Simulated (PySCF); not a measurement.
# C₆H₉NSi: a tour of settings, part 2 of 2

PySCF 2.14.0. Atoms count from 0. The steps go on from the part before.

## (5) Ultraviolet spectrum: BLYP/6-31G

What the job is given:

```
{"job": {"kind": "uv", "xc": "BLYP", "basis": "6-31G", "nstates": 12, "ntriplets": 5, "tda": true}, "charge": 0, "multiplicity": 1}
Si    -2.438157     0.759985    -0.376230
C     -1.193576    -0.588544    -0.916372
C      0.092804    -0.429237    -0.187196
C      1.097775     0.415088    -0.649741
C      2.262643     0.555629     0.084065
C      2.383525    -0.153122     1.269819
N      1.438729    -0.957883     1.725651
C      0.333006    -1.087201     1.017279
H     -3.682831     0.549679    -1.116917
H     -1.874332     2.072532    -0.695150
H     -2.669816     0.649178     1.063191
H     -1.617715    -1.572457    -0.714154
H     -1.025164    -0.516091    -1.991607
H      0.965874     0.951018    -1.580242
H      3.058132     1.201135    -0.256453
H      3.271668    -0.078551     1.883372
H     -0.409562    -1.759128     1.430777
```

Level: TDA BLYP/6-31G, vertical, gas phase, core orbitals frozen in the response.

Standard output:

```text
coarse grid: 14784 points
cycle   1  E = -578.0334807620  dE =  1.027e+00  |g| = 5.258e-01  |ddm| = 4.233e+00
cycle   2  E = -577.9543673030  dE =  7.911e-02  |g| = 7.499e-01  |ddm| = 1.811e+00
cycle   3  E = -578.1108645736  dE = -1.565e-01  |g| = 1.312e-01  |ddm| = 1.147e+00
cycle   4  E = -578.1143409360  dE = -3.476e-03  |g| = 5.430e-02  |ddm| = 1.702e-01
cycle   5  E = -578.1150068062  dE = -6.659e-04  |g| = 2.055e-02  |ddm| = 9.297e-02
cycle   6  E = -578.1151286698  dE = -1.219e-04  |g| = 4.860e-03  |ddm| = 3.256e-02
cycle   7  E = -578.1151345615  dE = -5.892e-06  |g| = 2.168e-03  |ddm| = 7.292e-03
final grid: 138520 points
cycle   8  E = -578.0203605822  dE = -1.189e-05  |g| = 9.104e-03  |ddm| = 3.176e-02
cycle   9  E = -578.0203160377  dE =  4.454e-05  |g| = 1.553e-02  |ddm| = 3.106e-02
cycle  10  E = -578.0203791181  dE = -6.308e-05  |g| = 4.236e-03  |ddm| = 2.241e-02
cycle  11  E = -578.0203841539  dE = -5.036e-06  |g| = 4.950e-04  |ddm| = 5.705e-03
cycle  12  E = -578.0203842232  dE = -6.928e-08  |g| = 9.672e-05  |ddm| = 7.060e-04
cycle  13  E = -578.0203842257  dE = -2.488e-09  |g| = 3.765e-05  |ddm| = 2.199e-04
cycle  14  E = -578.0203842261  dE = -3.815e-10  |g| = 1.400e-05  |ddm| = 5.733e-05
converged SCF energy = -578.0203842261

Static polarisability (au): isotropic 84.947, principal 52.329 85.714 116.798

Singlet excitations
state   eV       nm        f      main configurations
  1   4.2626    290.9   0.00028   H->L+1 0.96
  2   4.3459    285.3   0.00630   H->L 0.95
  3   5.3374    232.3   0.02786   H-1->L 0.69, H-2->L+1 0.26
  4   5.5742    222.4   0.00137   H->L+2 1.00
  5   6.1496    201.6   0.26617   H-1->L+1 0.62, H-1->L+2 0.15, H-2->L 0.10
  6   6.5063    190.6   0.02568   H-1->L+2 0.80
  7   6.6870    185.4   0.00407   H->L+3 0.99
  8   6.8155    181.9   0.00243   H->L+4 1.00
  9   6.9586    178.2   0.07091   H-3->L 0.35, H-2->L+1 0.14, H-2->L 0.11
 10   7.1581    173.2   0.02945   H->L+5 0.90
 11   7.1806    172.7   0.06449   H-2->L+2 0.49, H-3->L 0.25
 12   7.2385    171.3   0.01545   H-4->L 0.57, H-2->L+2 0.21, H-3->L 0.10

Triplet excitations (Tamm-Dancoff, eV): 3.6359 4.1597 4.3304 4.4735 5.0111
```

Run time: 29 s. Hardware: 1 thread of Arm Neoverse N1, shared host; peak memory 0.48 GiB.

In short: HOMO -5.02 eV, LUMO -1.05 eV; lowest singlet 4.26 eV.

## (6) NMR shieldings: HSE06/ANO-RCC-VDZP

Settings changed since step 5:

```diff
@@ -1,2 +1,2 @@
-{"job": {"kind": "uv", "xc": "BLYP", "basis": "6-31G", "nstates": 12, "ntriplets": 5, "tda": true}, "charge": 0, "multiplicity": 1}
+{"job": {"kind": "nmr", "xc": "HSE06", "basis": "ANO-RCC-VDZP", "pop": false, "scf": {"level_shift": 0.1, "aux": "def2-qzvpp-jkfit"}}, "charge": 0, "multiplicity": 1}
 Si    -2.438157     0.759985    -0.376230
```

Level: GIAO HSE06/ANO-RCC-VDZP NMR shielding, non-relativistic, gas phase.

Standard output:

```text
final grid: 138520 points
cycle   1  E = -577.7900091274  dE =  1.136e+00  |g| = 3.391e-01  |ddm| = 5.759e+00
cycle   2  E = -577.7986113529  dE = -8.602e-03  |g| = 3.283e-01  |ddm| = 7.492e-01
cycle   3  E = -577.8227735576  dE = -2.416e-02  |g| = 5.068e-02  |ddm| = 2.749e-01
cycle   4  E = -577.8232635302  dE = -4.900e-04  |g| = 2.651e-02  |ddm| = 7.827e-02
cycle   5  E = -577.8234302808  dE = -1.668e-04  |g| = 5.256e-03  |ddm| = 2.769e-02
cycle   6  E = -577.8234370445  dE = -6.764e-06  |g| = 2.145e-03  |ddm| = 6.836e-03
cycle   7  E = -577.8234380284  dE = -9.839e-07  |g| = 4.620e-04  |ddm| = 1.601e-03
cycle   8  E = -577.8234380744  dE = -4.599e-08  |g| = 1.540e-04  |ddm| = 5.054e-04
cycle   9  E = -577.8234380804  dE = -6.001e-09  |g| = 3.140e-05  |ddm| = 1.816e-04
cycle  10  E = -577.8234380806  dE = -2.642e-10  |g| = 1.249e-05  |ddm| = 4.024e-05
level shift removed, Fock matrix diagonalised once more
converged SCF energy = -577.8234380806

GIAO shielding tensors (ppm)
atom      isotropic    diamagn.    paramagn.     s11        s22        s33       span
  0 Si     465.092     889.265    -424.172    422.825    450.196    522.256     99.431
  1 C      171.378     243.969     -72.592    152.552    166.761    194.819     42.267
  2 C       51.298     253.119    -201.821    -48.034     22.406    179.522    227.556
  3 C       54.209     253.845    -199.636    -51.762     39.455    174.934    226.696
  4 C       66.130     251.645    -185.515    -44.108     61.102    181.397    225.505
  5 C       41.450     250.281    -208.831    -63.874     34.216    154.007    217.881
  6 N      -82.077     326.481    -408.558   -388.322   -164.969    307.060    695.382
  7 C       38.553     254.640    -216.087    -64.156     39.905    139.910    204.066
  8 H       27.486      28.969      -1.483     24.623     24.682     33.153      8.530
  9 H       27.980      31.557      -3.577     24.367     27.260     32.314      7.947
 10 H       27.992      31.317      -3.326     24.516     27.034     32.425      7.909
 11 H       29.355      31.806      -2.451     25.077     28.198     34.789      9.712
 12 H       29.494      31.884      -2.390     25.177     28.588     34.719      9.542
 13 H       23.984      34.845     -10.861     21.057     21.778     29.117      8.059
 14 H       24.300      31.410      -7.110     21.921     23.144     27.835      5.914
 15 H       22.938      29.522      -6.584     19.473     22.637     26.704      7.231
 16 H       22.824      34.382     -11.558     19.026     20.908     28.536      9.509
```

Run time: 2.7 min. Hardware: 1 thread of Arm Neoverse N1, shared host; peak memory 0.89 GiB.

Key values: δ C7 151.2, C5 148.3, C2 138.4, C3 135.5, H16 8.94, H15 8.83 ppm.

## (7) Run by run: NMR shifts

Shifts (ppm) of some atoms, chosen among heavy atoms and hydrogens apart, with basis size and wall time:

| run | C5 | C3 | C4 | H16 | H14 | Si0 | N6 | functions | time |
| --- | --- | --- | --- | --- | --- | --- | --- | --- | --- |
| PBE0/pcSseg-1 | 152.2 | 140.2 | 128.2 | 8.79 | 7.33 | -61.7 | 363.4 | 188 | 57 s |
| HSE06/ANO-RCC-VDZP | 148.3 | 135.5 | 123.6 | 8.94 | 7.46 | -74.6 | 355.8 | 161 | 2.7 min |

## (8) Run by run: electronic excitations

Excitations and ground-state properties, with basis size and wall time:

| run | lowest singlet (eV) | brightest (eV) | f | gap (eV) | α (Å³) | μ (D) | functions | time |
| --- | --- | --- | --- | --- | --- | --- | --- | --- |
| PBE0/def2-SVPD | 4.81 | 6.00 | 0.193 | 6.36 | 15.09 | 2.39 | 236 | 82 s |
| BLYP/6-31G | 4.26 | 6.15 | 0.266 | 3.97 | 12.59 | 2.50 | 94 | 29 s |

## (9) Summary of results

This closing draws on all 2 parts.

| quantity | value |
| --- | --- |
| ¹³C shifts against TMS (PBE0/pcSseg-1) | 154.7, 152.2, 141.0, 140.2, 128.2, 18.3 ppm |
| ¹H shifts against TMS (PBE0/pcSseg-1, means over atoms taken as alike) | 8.79, 8.73, 7.67, 7.33, 3.91, 2.30 ppm |
| ²⁹Si shifts against TMS (PBE0/pcSseg-1) | -61.7 ppm |
| ¹⁵N shifts against NH3 (PBE0/pcSseg-1) | 363.4 ppm |
| potential on the surface of density 0.002 e/bohr³, 1st and 99th percentile | -1.74 V and 1.09 V |
| lowest singlet (PBE0/def2-SVPD) | 4.81 eV (258 nm), f = 0.004 |
| brightest single state of those computed | state 4, 6.00 eV, f = 0.193 |
| lowest triplet | 4.11 eV |
| range of the shift of Si0 | -74.6 to -61.7 ppm |
| range of the lowest singlet | 4.26 to 4.81 eV |
| property runs in this session | 5, of which 1 failed and 0 gave unsound results |

**Reading.** Single values in the summary come from the first sound run of each kind (PBE0/pcSseg-1; PBE0/def2-SVPD), which need not be the best level. At PBE0/pcSseg-1: Shielding is most anisotropic at N6 (span 717 ppm, paramagnetic term -427 ppm). NICS(1)zz of -28 ppm above the planar ring from C2 marks a diatropic (aromatic) ring current. At PBE0/pcSseg-1, counted by nearest atom on the grid, the HOMO lies on C2, C5, C7 about 19 % each; C1, C4 about 8 % each, the LUMO on C3 24 %; N6 24 %. The first singlet state (HOMO−1→LUMO 0.95) lies at 4.81 eV and is weak; of the 6 states computed, the strongest absorption comes from state 4 at 6.00 eV. The lowest triplet lies 0.70 eV below the lowest singlet (triplets in Tamm-Dancoff, singlets in full TDDFT). In ppm, Si0 moves most: its shift spreads over 12.9 ppm, from -74.6 (HSE06/ANO-RCC-VDZP) to -61.7 (PBE0/pcSseg-1). The lowest singlet runs from 4.26 eV (BLYP/6-31G) to 4.81 eV (PBE0/def2-SVPD), while the orbital gap spans 3.97 to 6.36 eV. Some runs use the Tamm-Dancoff approximation and others full TDDFT, which shifts states apart from functional and basis. The lowest state need not be the same one in every run. The runs solved for a few states only, so the brightest column depends on that window.
